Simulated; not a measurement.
# NbCN3: a trial structure relaxed, part 2 of 2

Where does this trial cell of NbCN3 go when cell and atoms are let free?

DFT PBE, scalar-relativistic, plane waves, PAW.

### 4 Coarse relaxation, continued

The end of the coarse run is made exact in the group found at a tolerance of 0.06 Å and reduced to its primitive cell.

Input file input.yaml:

```yaml
crystal:
  lattice:
    - [3.3960176074, 0.0, 0.0]
    - [0.0, 3.3960176074, 0.0]
    - [0.0, 0.0, 3.3960176074]
  atoms:
    - { symbol: Nb, position: [0.5, 0.5, 0.5] }
    - { symbol: C, position: [0.0, 0.0, 0.0] }
    - { symbol: "N", position: [0.5, 0.0, 0.0] }
    - { symbol: "N", position: [0.0, 0.5, 0.0] }
    - { symbol: "N", position: [0.0, 0.0, 0.5] }
basis:
  ecutwfc: 420
kpoints:
  mp_grid: { grid: [6, 6, 6] }
hamiltonian:
  xc: pbe
scf:
  occupations: { method: gaussian, width: 0.1 }
  lower_state_search: "off"
output:
  forces: true
  stress: true
  eigenvalues: true
relax:
  adjacent_minimum: "off"
  f_tol: 0.04
  max_steps: 70
  cell: { stress_tol: 0.4 }
```

Run with:

```console
$ dft run input.yaml --threads 1 --pin off --max-ram 2560MiB --backend cpu --events-out ev --progress --plain --runs-dir out
```

The log of the run (excerpt; [...] marks lines left out):

```text
[...]
relax step   4: F+E_penalty+E_count = -5947.91051563 eV  Δ(F+E_penalty+E_count) = +1.907e-3 eV  max|allowed force component| = 1.131e-29 eV/Å  Δτ_max = 0.0000 Å  P = -0.064 GPa  Ω = 38.851 Å³  stress off target by 6.41e-2 GPa  SCF on the basis re-selected at this cell (its energy is not [...]
SCF converged after 6 iterations
Free energy (F): -5947.910516 eV
[...]
E sigma→0 (E₀):  -5947.907255 eV
Entropy (-TS):   -0.006521 eV (-1.304 meV/atom)
Fermi energy:    16.575665 eV
[...]
--- Forces (eV/Å), atoms counted from 1 ---
  atom   1  Nb     0.00000000     0.00000000     0.00000000
  atom   2  C     -0.00000000    -0.00000000    -0.00000000
  atom   3  N      0.00000000     0.00000000     0.00000000
  atom   4  N     -0.00000000    -0.00000000    -0.00000000
  atom   5  N      0.00000000    -0.00000000     0.00000000
[...]
       -0.000000      -0.064098       0.000000
        0.000000       0.000000      -0.064098
  P = ⅓ Tr σ = -0.0641 GPa (-0.641 kbar)
--- Band table (eV; the first three rows and the last of 20) ---
[... band rows left out ...]
[...]
--- Relaxed structure (3 steps of the walk, 3 accepted, 1 SCFs on fresh bases) ---
  F+E_penalty+E_count = -5947.91051563 eV   max|allowed force component| = 1.131e-29 eV/Å   (the final SCF, on the basis selected at the relaxed cell)
  cell:  # Å, volume = 38.8510 Å³
    - [3.3868858523282, -1.4444474582904269e-34, -1.7654357823549661e-34]
    - [-1.6049416203226967e-35, 3.3868858523282, 0.0]
    - [-1.7654357823549661e-34, 0.0, 3.3868858523282]
  atoms:
    - { symbol: Nb, position: [0.5, 0.5, 0.5] }
    - { symbol: C, position: [3.8752806398773767e-35, -1.795861759945052e-35, 9.45190399966884e-37] }
    - { symbol: N, position: [0.5, 5.529363839825429e-35, 2.4574950399232467e-35] }
    - { symbol: N, position: [1.3799779839568983e-34, 0.5, -3.780761599882578e-36] }
    - { symbol: N, position: [1.5217565439524787e-34, -3.9225401598788676e-35, 0.5] }
```

It took 4.2 s on 1 thread of Arm Neoverse V2, shared host; peak memory 0.3 GiB.

### 5 Final relaxation

The end of the coarse run is made exact in the group found at a tolerance of 0.06 Å and reduced to its primitive cell.

Input file input.yaml:

```yaml
crystal:
  lattice:
    - [3.3868858523, 0.0, 0.0]
    - [0.0, 3.3868858523, 0.0]
    - [0.0, 0.0, 3.3868858523]
  atoms:
    - { symbol: Nb, position: [0.5, 0.5, 0.5] }
    - { symbol: C, position: [0.0, 0.0, 0.0] }
    - { symbol: "N", position: [0.5, 0.0, 0.0] }
    - { symbol: "N", position: [0.0, 0.5, 0.0] }
    - { symbol: "N", position: [0.0, 0.0, 0.5] }
basis:
  ecutwfc: 420
kpoints:
  mp_grid: { grid: [12, 12, 12] }
hamiltonian:
  xc: pbe
scf:
  occupations: { method: gaussian, width: 0.1 }
output:
  forces: true
  stress: true
  eigenvalues: true
relax:
  adjacent_minimum: "off"
  f_tol: 0.01
  max_steps: 80
  cell: { stress_tol: 0.05 }
```

Run with:

```console
$ dft run input.yaml --threads 1 --pin off --max-ram 2560MiB --backend cpu --events-out ev --progress --plain --runs-dir out
```

The log of the run (excerpt; [...] marks lines left out):

```text
Warning: RAYON_NUM_THREADS=1 ignored (pool sized by the plan → 1); use --threads N
[...]
[... 5 set-up lines as earlier in the session ...]
[...]
Crystal: 5 atoms, lattice volume = 38.851 Å³
Basis set: ecut = 420 eV, 751 PW (Γ), exchange–correlation on 48×48×48 points (8 copies of the dense FFT grid, shifted against one another)
Bands: 21, of which v1, the nominal top of the filled ones, is band 16 counted from 1 (15 counted from 0)
[... 1 set-up line as earlier in the session ...]
Space group: Pm-3m (ITA 221), of the structure as read, at distance tolerance 3.4e-5 Å
k-points: 84 of 1728
[...]
       -0.000000       0.021822      -0.000000
        0.000000      -0.000000       0.021822
  P = ⅓ Tr σ = 0.0218 GPa (0.218 kbar)
--- Band table (eV; the first three rows and the last of 84) ---
[... band rows left out ...]
[...]
--- Relaxed structure (3 steps of the walk, 3 accepted, 1 SCFs on fresh bases) ---
  F+E_penalty+E_count = -5947.90649992 eV   max|allowed force component| = 2.085e-29 eV/Å   (the final SCF, on the basis selected at the relaxed cell)
  cell:  # Å, volume = 38.9421 Å³
    - [3.389532491030228, 0.0, -1.6049416203226965e-35]
    - [0.0, 3.389532491030228, -4.012354050806741e-36]
    - [-1.6049416203226965e-35, -4.012354050806741e-36, 3.389532491030228]
  atoms:
    - { symbol: Nb, position: [0.5, 0.5, 0.5] }
    - { symbol: C, position: [9.477388316642581e-36, -2.2508797252154954e-36, -9.477388316771338e-37] }
    - { symbol: N, position: [0.5, -1.6585429554195764e-36, -1.5400756014620085e-36] }
    - { symbol: N, position: [3.554020618762046e-36, 0.5, 2.3693470791308814e-37] }
    - { symbol: N, position: [5.9233676979236345e-36, 1.1846735394797828e-37, 0.5] }
```

Wall time 13 s (1 thread of Arm Neoverse V2, shared host); peak memory 0.35 GiB.

Relaxation path:

```
step  energy from step 1 (eV/cell)  largest force component (eV/Å)  pressure (GPa)  volume (Å³)
   1                        0.0000                          0.0000            0.69        38.85
   2                        0.0002                          0.0000            0.15        38.92
   3                        0.0003                          0.0000            0.00        38.94
   4                       -0.0003                          0.0000            0.02        38.94
```

Step 1 is the start. Step 4 repeats the geometry before it on a plane-wave basis chosen anew for that cell, so its energy need not be comparable with the rows above.

|  | before | after | change |
| --- | --- | --- | --- |
| a (Å) | 3.387 | 3.390 | +0.1 % |
| b (Å) | 3.387 | 3.390 | +0.1 % |
| c (Å) | 3.387 | 3.390 | +0.1 % |
| volume (Å³/atom) | 7.77 | 7.79 | +0.2 % |
| shortest distance (Å) | 1.693 | 1.695 | +0.1 % |
| space group (0.01 Å) | Pm-3m | Pm-3m | same |

Forces and stress were held to the start's 48 operations: a distortion of lower symmetry was not tested.

### 6 Changing settings: accuracy high, ecutwfc left out

Input file input.yaml:

```yaml
crystal:
  lattice:
    - [3.389532491, 0.0, 0.0]
    - [0.0, 3.389532491, 0.0]
    - [0.0, 0.0, 3.389532491]
  atoms:
    - { symbol: Nb, position: [0.5, 0.5, 0.5] }
    - { symbol: C, position: [0.0, 0.0, 0.0] }
    - { symbol: "N", position: [0.5, 0.0, 0.0] }
    - { symbol: "N", position: [0.0, 0.5, 0.0] }
    - { symbol: "N", position: [0.0, 0.0, 0.5] }
kpoints:
  mp_grid: { grid: [12, 12, 12] }
hamiltonian:
  xc: pbe
scf:
  occupations: { method: gaussian, width: 0.1 }
output:
  forces: true
  eigenvalues: true
  stress: true
accuracy: high
```

Run with:

```console
$ dft run input.yaml --threads 1 --pin off --max-ram 2560MiB --backend cpu --events-out ev --progress --plain --runs-dir out
```

The log of the run (excerpt; [...] marks lines left out):

```text
Warning: RAYON_NUM_THREADS=1 ignored (pool sized by the plan → 1); use --threads N
[...]
[... 5 set-up lines as earlier in the session ...]
[...]
Crystal: 5 atoms, lattice volume = 38.942 Å³
Basis set: ecut = 420 eV, 751 PW (Γ), exchange–correlation on 54×54×54 points (8 copies of the dense FFT grid, shifted against one another)
Bands: 21, of which v1, the nominal top of the filled ones, is band 16 counted from 1 (15 counted from 0)
[... 2 set-up lines as earlier in the session ...]
k-points: 84 of 1728
[...]
SCF iter   1: F=—  HF=-5947.959046 eV  |F-HF|=—  |Δ(HF+E_count)|=         —  Δρ=2.54e-2  dr2=3.12e-1  ethr=1.77e-3  ⟨swp⟩=5.0  Hψ=8142  notcnv=0
[...]
SCF iter   9: F=-5947.906500 eV  HF=-5947.906500 eV  |F-HF|=3.64e-12  |Δ(HF+E_count)|=  2.64e-11  Δρ=1.29e-7  dr2=7.01e-12  ethr=1.00e-12  ⟨swp⟩=4.0  Hψ=5436  notcnv=0
[...]
SCF converged after 9 iterations
Free energy (F): -5947.906500 eV
[...]
E sigma→0 (E₀):  -5947.902090 eV
Entropy (-TS):   -0.008820 eV (-1.764 meV/atom)
Fermi energy:    16.395504 eV
[...]
--- Forces (eV/Å), atoms counted from 1 ---
  atom   1  Nb     0.00000000    -0.00000000    -0.00000000
  atom   2  C     -0.00000000     0.00000000     0.00000000
  atom   3  N     -0.00000000    -0.00000000     0.00000000
  atom   4  N      0.00000000     0.00000000     0.00000000
  atom   5  N      0.00000000    -0.00000000     0.00000000
[...]
--- Stress (GPa, compression-positive) ---
        0.021830      -0.000000      -0.000000
        0.000000       0.021830       0.000000
        0.000000       0.000000       0.021830
  P = ⅓ Tr σ = 0.0218 GPa (0.218 kbar)
--- Band table (eV; the first three rows and the last of 84) ---
[... band rows left out ...]
[...]
```

It took 3.6 s on 1 thread of Arm Neoverse V2, shared host; peak memory 0.34 GiB.

| run | ending | energy change | pressure (GPa) | gap (eV) | force (eV/Å) | cycles | time |
| --- | --- | --- | --- | --- | --- | --- | --- |
| step 5 | converged | 0 | 0.0 | 0.00 | 0.00 | - | 13 s |
| variant | converged | 0.0 meV/atom | 0.0 | 0.00 | 0.00 | 9 | 3.6 s |

The changed input (accuracy level) leaves the energy the same to the digits printed.

### 7 What came out

The summary covers parts 1 to 2. Changes of volume or cell count from the first structure of part 1.

| quantity | value |
| --- | --- |
| symmetry at the end (tolerance 0.05 Å) | space group Pm-3m (No. 221) |
| conventional cell | a = 3.390 Å, b = 3.390 Å, c = 3.390 Å, α = 90.00°, β = 90.00°, γ = 90.00° |
| volume | 7.79 Å³/atom |
| energy over the elements (uncorrected; H, N, O, F and Cl as molecules) | +1.47 eV/atom |
| gap on the mesh | none (metal) |

The space group Pm-3m (No. 221) is kept, and the volume per atom shrinks by 29.0 % from the first guess. The formation energy is positive, so the separate elements lie lower. No finished test with a distortion of lower symmetry is shown, so the end may be a saddle point. Other magnetic orders were not searched.
